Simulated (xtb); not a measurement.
**GFN2-xTB run of CH6AlNOSi (SMILES [SiH3]O[CH]1[NH][AlH]1)**

What is the vertical ionisation energy of CH6AlNOSi at GFN2-xTB? 

The calculation is run with xtb 6.7.1.

8 further runs of the same task are left out: 1 that didn't finish, 7 set aside as unsound or not needed.

### Step 1. The molecule

CH6AlNOSi has 11 atoms, charge 0, and is taken as a singlet. SMILES: `[SiH3]O[CH]1[NH][AlH]1`. The shape was relaxed beforehand at GFN2-xTB. This is one conformer, not always the lowest.

Bond lengths: Si1–O2 1.619 Å, O2–C3 1.390 Å, C3–N4 1.539 Å, C3–Al5 1.952 Å, N4–Al5 1.751 Å, Si1–H6 1.455 Å, Si1–H7 1.468 Å, Si1–H8 1.467 Å, C3–H9 1.098 Å, N4–H10 1.014 Å, Al5–H11 1.535 Å. Some angles: Si1–O2–C3 130.4°, O2–C3–N4 113.3°, O2–C3–Al5 115.7°, N4–C3–Al5 58.8°, C3–N4–Al5 72.4°, C3–Al5–N4 48.8°, O2–Si1–H6 99.6°, O2–Si1–H7 111.0°, O2–Si1–H8 112.3°, O2–C3–H9 109.4°.

### Step 2. Energy and forces at GFN2-xTB

The input, mol.coord:

```
$coord
     -1.387429361796     -2.213305818672      2.446945887542  si
     -1.151582092812     -1.139765635355     -0.408126040862  o
     -0.607762377845      1.277870599994     -1.277175180781  c
      2.090016306849      2.152675845689     -0.631336711250  n
      2.002297109870      1.496920093457     -3.873825171915  al
     -2.150644390105     -4.798596666071      1.903587265750  h
     -3.269001318194     -0.778884637335      3.896904397075  h
      1.016135972829     -2.076500985605      3.822398165160  h
     -2.050483236322      2.597708237765     -0.585072436267  h
      2.477587796653      2.414576768753      1.226694926813  h
      3.154642652036      0.959591587728     -6.482070522551  h
$end
```

Run with:

```sh
xtb mol.coord --json --grad > out.txt 2> xtb.err
```

The program printed:

```text
* xtb version 6.7.1
[...]
          :  # basis functions                  38          :
[...]
          :  # electrons                        28          :
[...]
          :  Hamiltonian                  GFN2-xTB          :
[...]
          :  net charge                          0          :
          :  unpaired electrons                  0          :
[...]
   *** convergence criteria satisfied after 15 iterations ***
[...]
         ::                     SUMMARY                     ::
         :::::::::::::::::::::::::::::::::::::::::::::::::::::
         :: total energy             -14.978619155984 Eh    ::
         :: gradient norm              0.000774045410 Eh/a0 ::
         :: HOMO-LUMO gap              2.104458036189 eV    ::
         ::.................................................::
         :: SCC energy               -15.107032437675 Eh    ::
         :: -> isotropic ES            0.067855374938 Eh    ::
         :: -> anisotropic ES          0.005091664270 Eh    ::
         :: -> anisotropic XC         -0.001866605614 Eh    ::
         :: -> dispersion             -0.006809971137 Eh    ::
         :: repulsion energy           0.128413281691 Eh    ::
         :: add. restraining           0.000000000000 Eh    ::
         :: total charge               0.000000000000 e     ::
         :::::::::::::::::::::::::::::::::::::::::::::::::::::
[...]
        14        2.0000           -0.3522248              -9.5845 (HOMO)
        15                         -0.2748874              -7.4801 (LUMO)
[...]
     #   Z          covCN         q      C6AA      α(0)
     1  14 si       3.580     0.500    98.423    19.074
     2   8 o        1.630    -0.372    20.321     6.085
     3   6 c        3.570     0.066    20.242     6.547
     4   7 n        2.543    -0.369    29.555     8.074
     5  13 al       2.518     0.371    95.232    20.034
     6   1 h        0.920    -0.102     5.638     3.713
     7   1 h        0.917    -0.099     5.527     3.677
     8   1 h        0.917    -0.099     5.527     3.677
     9   1 h        0.924     0.017     2.780     2.608
    10   1 h        0.860     0.148     1.415     1.863
    11   1 h        0.884    -0.062     4.409     3.287
[...]
     #   Z sym  total        # sym  WBO       # sym  WBO       # sym  WBO
 ---------------------------------------------------------------------------
     1  14 si   3.870 --     2 o    1.140     7 h    0.892     8 h    0.892
                             6 h    0.888
     2   8 o    2.320 --     1 si   1.140     3 c    0.991
     3   6 c    3.834 --     2 o    0.991     9 h    0.945     4 n    0.927
                             5 al   0.883
     4   7 n    3.284 --     5 al   1.327    10 h    0.934     3 c    0.927
     5  13 al   3.252 --     4 n    1.327    11 h    0.890     3 c    0.883
     6   1 h    0.990 --     1 si   0.888
     7   1 h    0.990 --     1 si   0.892
     8   1 h    0.990 --     1 si   0.892
     9   1 h    1.000 --     3 c    0.945
    10   1 h    0.978 --     4 n    0.934
    11   1 h    0.993 --     5 al   0.890
[...]
molecular dipole:
                 x           y           z       tot (Debye)
 q only:        0.246       0.278      -0.301
   full:        0.300       0.402      -0.325       1.519
molecular quadrupole (traceless):
[...]
          | TOTAL ENERGY              -14.978619155984 Eh   |
          | GRADIENT NORM               0.000774045410 Eh/α |
          | HOMO-LUMO GAP               2.104458036189 eV   |
           -------------------------------------------------
[...]
```

Standard error:

```text
normal termination of xtb
```

Wall time 0.025 s (1 thread of AMD EPYC 9R45 (Zen 5), shared host).

### Step 3. The doublet cation at the same level

The input, mol.json:

```json
{
 "schema_name": "qcschema_molecule",
 "schema_version": 2,
 "symbols": [
  "Si",
  "O",
  "C",
  "N",
  "Al",
  "H",
  "H",
  "H",
  "H",
  "H",
  "H"
 ],
 "geometry": [
  -1.38742936,
  -2.21330582,
  2.44694589,
  -1.15158209,
  -1.13976564,
  -0.40812604,
  -0.60776238,
  1.2778706,
  -1.27717518,
  2.09001631,
  2.15267585,
  -0.63133671,
  2.00229711,
  1.49692009,
  -3.87382517,
  -2.15064439,
  -4.79859667,
  1.90358727,
  -3.26900132,
  -0.77888464,
  3.8969044,
  1.01613597,
  -2.07650099,
  3.82239817,
  -2.05048324,
  2.59770824,
  -0.58507244,
  2.4775878,
  2.41457677,
  1.22669493,
  3.15464265,
  0.95959159,
  -6.48207052
 ],
 "molecular_charge": 1,
 "molecular_multiplicity": 2
}
```

Run with:

```sh
xtb mol.json --iterations 30 --cma --grad > out.txt
```

The program printed (excerpt; [...] marks lines left out):

```text
* xtb version 6.7.1
[...]
          :  # basis functions                  38          :
[...]
          :  # electrons                        27          :
[...]
          :  Hamiltonian                  GFN2-xTB          :
[...]
          :  net charge                          1          :
          :  unpaired electrons                  0          :
[...]
   *** convergence criteria satisfied after 22 iterations ***
[...]
         ::                     SUMMARY                     ::
         :::::::::::::::::::::::::::::::::::::::::::::::::::::
         :: total energy             -14.513857937893 Eh    ::
         :: gradient norm              0.098000210695 Eh/a0 ::
         :: HOMO-LUMO gap              2.609355452629 eV    ::
         ::.................................................::
         :: SCC energy               -14.642271219007 Eh    ::
         :: -> isotropic ES            0.144252839108 Eh    ::
         :: -> anisotropic ES         -0.004919620553 Eh    ::
         :: -> anisotropic XC         -0.005378019815 Eh    ::
         :: -> dispersion             -0.005599563752 Eh    ::
         :: repulsion energy           0.128413281114 Eh    ::
         :: add. restraining           0.000000000000 Eh    ::
         :: total charge               1.000000000000 e     ::
         :::::::::::::::::::::::::::::::::::::::::::::::::::::
[...]
        14        1.0158           -0.5713437             -15.5471 (HOMO)
        15                         -0.4754516             -12.9377 (LUMO)
[...]
molecular dipole:
                 x           y           z       tot (Debye)
 q only:        1.826       0.131       0.105
   full:        2.029       0.264       0.231       5.232
molecular quadrupole (traceless):
[...]
          | TOTAL ENERGY              -14.513857937893 Eh   |
          | GRADIENT NORM               0.098000210695 Eh/α |
          | HOMO-LUMO GAP               2.609355452629 eV   |
           -------------------------------------------------
[...]
```

Standard error:

```text
normal termination of xtb
```

Wall time 0.025 s (1 thread of AMD EPYC 9R45 (Zen 5), shared host).

### Step 4. Summary of results

Level: GFN2-xTB.

```
                                          quantity          value
                   singlet CH6AlNOSi: total energy   -14.97862 Eh
                  singlet CH6AlNOSi: dipole moment         1.52 D
                    singlet CH6AlNOSi: HOMO energy       -9.58 eV
                    singlet CH6AlNOSi: LUMO energy       -7.48 eV
                  singlet CH6AlNOSi: HOMO–LUMO gap        2.10 eV
              singlet CH6AlNOSi: dispersion energy  -17.88 kJ/mol
       singlet CH6AlNOSi: largest force on an atom     0.025 eV/Å
 singlet CH6AlNOSi: mean polarisability (D4 model)     78.6 bohr³
                      doublet cation: total energy   -14.51386 Eh
       doublet cation: HOMO energy (partly filled)      -15.55 eV
                       doublet cation: LUMO energy      -12.94 eV
                 doublet cation: dispersion energy  -14.70 kJ/mol
          doublet cation: largest force on an atom     2.940 eV/Å
    doublet cation: mean polarisability (D4 model)     72.9 bohr³
vertical ionisation energy (to the doublet cation)      12.647 eV
```

In words: The vertical ionisation energy comes to 12.65 eV (1220 kJ/mol). No empirical shift is applied, and without it xTB methods put this difference several eV too high. Mulliken charges (singlet CH6AlNOSi) run from -0.37 on O2 to +0.50 on Si1. Mulliken charges (doublet cation) run from -0.30 on O2 to +0.53 on Si1.
